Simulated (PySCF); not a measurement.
**From one method to the next for SbC**

Starting from one script, swap the method and compare what comes out for SbC.

The runs use PySCF 2.14.0; method and basis as typed in the scripts.

10 further runs of the same task are left out: 2 for a known fault of the program, 8 that didn't finish.

## Step 1: The starting structure

SbC: 2 atoms, charge 0, spin multiplicity 2.

Bond lengths: Sb1–C2 1.971 Å.

## Step 2: The run that the others are compared with

File input.py:

```python
from pyscf import gto, scf

mol = gto.M(
    atom='Sb 0 0 0; C 0 0 1.971',
    basis='lanl2dz',
    ecp={'Sb': 'lanl2dz'},
    charge=0,
    spin=1,
    verbose=3,
)
mf = scf.ROHF(mol)
mf.kernel()
mf.dip_moment()
print('orbital energies (hartree):', mf.mo_energy[..., max(0, mol.nelec[1]-3):mol.nelec[0]+3].round(4))
```

Command:

```bash
OMP_NUM_THREADS=1 python input.py
```

Log:

```text
converged SCF energy = -42.9018042948422
Dipole moment(X, Y, Z, Debye): -0.00000,  0.00000, -2.25385
orbital energies (hartree): [-0.5443 -0.3257 -0.3257 -0.2218  0.0213  0.0213  0.1412]
```

It took 0.7 s on 1 thread of Arm Neoverse V1, shared host.

In short: E(SCF) = -42.901804 Eh, μ = 2.25 D.

The bond length is a typed value, not an optimised one.

## Step 3: Stability test (UHF)

Edit 1 changes step after the SCF: none → stability; SCF type: ROHF → UHF.

File input.py:

```python
from pyscf import gto, scf

mol = gto.M(
    atom='Sb 0 0 0; C 0 0 1.971',
    basis='lanl2dz',
    ecp={'Sb': 'lanl2dz'},
    charge=0,
    spin=1,
    verbose=3,
)
mf = scf.UHF(mol)
mf.kernel()
mf.stability(internal=True, external=True)
mf.dip_moment()
print('orbital energies (hartree):', [e[max(0, n-3):n+3].round(4) for e, n in zip(mf.mo_energy, mol.nelec)])
```

Command:

```bash
OMP_NUM_THREADS=1 python input.py
```

Log:

```text
WARN: HOMO -0.10060673057337 >= LUMO -0.10060673057337

converged SCF energy = -42.9029534428781  <S^2> = 0.7936986  2S+1 = 2.0432314
<class 'pyscf.scf.uhf.UHF'> wavefunction has an internal instability
<class 'pyscf.scf.uhf.UHF'> wavefunction has an real -> complex instability
<class 'pyscf.scf.uhf.UHF'> wavefunction has an UHF/UKS -> GHF/GKS instability
Dipole moment(X, Y, Z, Debye):  0.00000,  0.00000, -2.33027
orbital energies (hartree): [array([-0.4412, -0.329 , -0.329 ,  0.0186,  0.0186,  0.1314]), array([-0.5152, -0.3239, -0.3239, -0.0046,  0.0245,  0.0245])]
```

Run time: 0.97 s. Hardware: 1 thread of Arm Neoverse V1, shared host.

Result: E(SCF) = -42.902953 Eh (-0.0313 eV from the base), ⟨S²⟩ = 0.794, μ = 2.33 D, internal unstable; real -> complex unstable; UHF/UKS -> GHF/GKS unstable.

A lower solution of the same kind exists, so this energy is an upper bound.

## Step 4: Population analysis

Edit 2 changes step after the SCF: none → analyze.

input.py: that of step 2 with these lines changed.

```diff
@@ -12,2 +12,3 @@
 mf.kernel()
+mf.mulliken_pop()
 mf.dip_moment()
```

Command:

```bash
OMP_NUM_THREADS=1 python input.py
```

Log:

```text
converged SCF energy = -42.9018042948422
 ** Mulliken pop  **
pop of  0 Sb 5s           0.51058
pop of  0 Sb 6s           1.40270
pop of  0 Sb 5px          0.55810
pop of  0 Sb 5py          0.55810
pop of  0 Sb 5pz          0.42845
pop of  0 Sb 6px          0.50423
pop of  0 Sb 6py          0.50423
pop of  0 Sb 6pz          0.09353
pop of  1 C 1s            1.99984
pop of  1 C 2s            0.87489
pop of  1 C 3s            0.87259
pop of  1 C 2px           0.55703
pop of  1 C 2py           0.55703
pop of  1 C 2pz           0.69732
pop of  1 C 3px           0.38064
pop of  1 C 3py           0.38064
pop of  1 C 3pz           0.12011
 ** Mulliken atomic charges  **
charge of    0Sb =      0.44009
charge of    1C =     -0.44009
Dipole moment(X, Y, Z, Debye): -0.00000,  0.00000, -2.25385
orbital energies (hartree): [-0.5443 -0.3257 -0.3257 -0.2218  0.0213  0.0213  0.1412]
```

Wall time 0.68 s (1 thread of Arm Neoverse V1, shared host).

Result: E(SCF) = -42.901804 Eh (no change), μ = 2.25 D.

## Step 5: Gradient

Edit 3 changes step after the SCF: none → gradient.

input.py: that of step 2 with these lines changed.

```diff
@@ -12,2 +12,3 @@
 mf.kernel()
+mf.nuc_grad_method().kernel()
 mf.dip_moment()
```

Command:

```bash
OMP_NUM_THREADS=1 python input.py
```

Log:

```text
converged SCF energy = -42.9018042948422
--------------- ROHF gradients ---------------
         x                y                z
0 Sb     0.0000000000     0.0000000000    -0.0568361559
1 C    -0.0000000000    -0.0000000000     0.0568361559
----------------------------------------------
Dipole moment(X, Y, Z, Debye): -0.00000,  0.00000, -2.25385
orbital energies (hartree): [-0.5443 -0.3257 -0.3257 -0.2218  0.0213  0.0213  0.1412]
```

Run time: 1.1 s. Hardware: 1 thread of Arm Neoverse V1, shared host.

Result: E(SCF) = -42.901804 Eh (no change), μ = 2.25 D, gradient on the second atom 0.0568 Eh/bohr.

## Step 6: Lc_wpbe (ROKS)

Edit 4 changes functional: none (Hartree–Fock) → lc_wpbe; SCF type: ROHF → ROKS; step after the SCF: none → analyze.

input.py: that of step 2 with these lines changed.

```diff
@@ -1,2 +1,2 @@
-from pyscf import gto, scf
+from pyscf import gto, dft
 
@@ -10,4 +10,5 @@
 )
-mf = scf.ROHF(mol)
+mf = dft.ROKS(mol, xc='lc_wpbe')
 mf.kernel()
+mf.mulliken_pop()
 mf.dip_moment()
```

Command:

```bash
OMP_NUM_THREADS=1 python input.py
```

Log:

```text
converged SCF energy = -43.2621678482915
 ** Mulliken pop  **
pop of  0 Sb 5s           0.51656
pop of  0 Sb 6s           1.40925
pop of  0 Sb 5px          0.58446
pop of  0 Sb 5py          0.58446
pop of  0 Sb 5pz          0.46616
pop of  0 Sb 6px          0.46426
pop of  0 Sb 6py          0.46426
pop of  0 Sb 6pz          0.10801
pop of  1 C 1s            1.99835
pop of  1 C 2s            0.86006
pop of  1 C 3s            0.88316
pop of  1 C 2px           0.63159
pop of  1 C 2py           0.63159
pop of  1 C 2pz           0.65304
pop of  1 C 3px           0.31969
pop of  1 C 3py           0.31969
pop of  1 C 3pz           0.10541
 ** Mulliken atomic charges  **
charge of    0Sb =      0.40259
charge of    1C =     -0.40259
Dipole moment(X, Y, Z, Debye):  0.00000,  0.00000, -2.45001
orbital energies (hartree): [-0.5422 -0.3493 -0.3493 -0.2416 -0.0168 -0.0168  0.1139]
```

Run time: 1.8 s. Hardware: 1 thread of Arm Neoverse V1, shared host.

Result: E(SCF) = -43.262168 Eh, μ = 2.45 D.

## Step 7: RHF

Edit 5 changes SCF type: ROHF → RHF.

input.py: that of step 2 with these lines changed.

```diff
@@ -10,3 +10,3 @@
 )
-mf = scf.ROHF(mol)
+mf = scf.RHF(mol)
 mf.kernel()
```

Command:

```bash
OMP_NUM_THREADS=1 python input.py
```

Log:

```text
converged SCF energy = -42.9018042948422
Dipole moment(X, Y, Z, Debye): -0.00000,  0.00000, -2.25385
orbital energies (hartree): [-0.5443 -0.3257 -0.3257 -0.2218  0.0213  0.0213  0.1412]
```

Wall time 0.69 s (1 thread of Arm Neoverse V1, shared host).

Result: E(SCF) = -42.901804 Eh (no change), μ = 2.25 D.

For an open shell PySCF turns the restricted class into the restricted open-shell one, so both scripts run the same method.

## Step 8: Comparison

```tsv
run	E(SCF) (hartree)	from base (eV)	SCF dipole (D)	after the SCF
base	-42.901804	0	2.25	n/a
stability test (UHF)	-42.902953	-0.0313	2.33	unstable: internal, real -> complex, UHF/UKS -> GHF/GKS
population analysis	-42.901804	0.0000	2.25	n/a
gradient	-42.901804	0.0000	2.25	n/a
lc_wpbe (ROKS)	-43.262168	not comparable	2.45	n/a
RHF	-42.901804	0.0000	2.25	n/a
```

Wall time on 1 thread of Arm Neoverse V1, shared host, start-up included: base 0.7 s; stability test (UHF) 0.97 s; population analysis 0.68 s; gradient 1.1 s; lc_wpbe (ROKS) 1.8 s; RHF 0.69 s.

No change of the SCF energy comes from RHF. Total energies of different functionals can't be compared with each other; differences within one functional can.
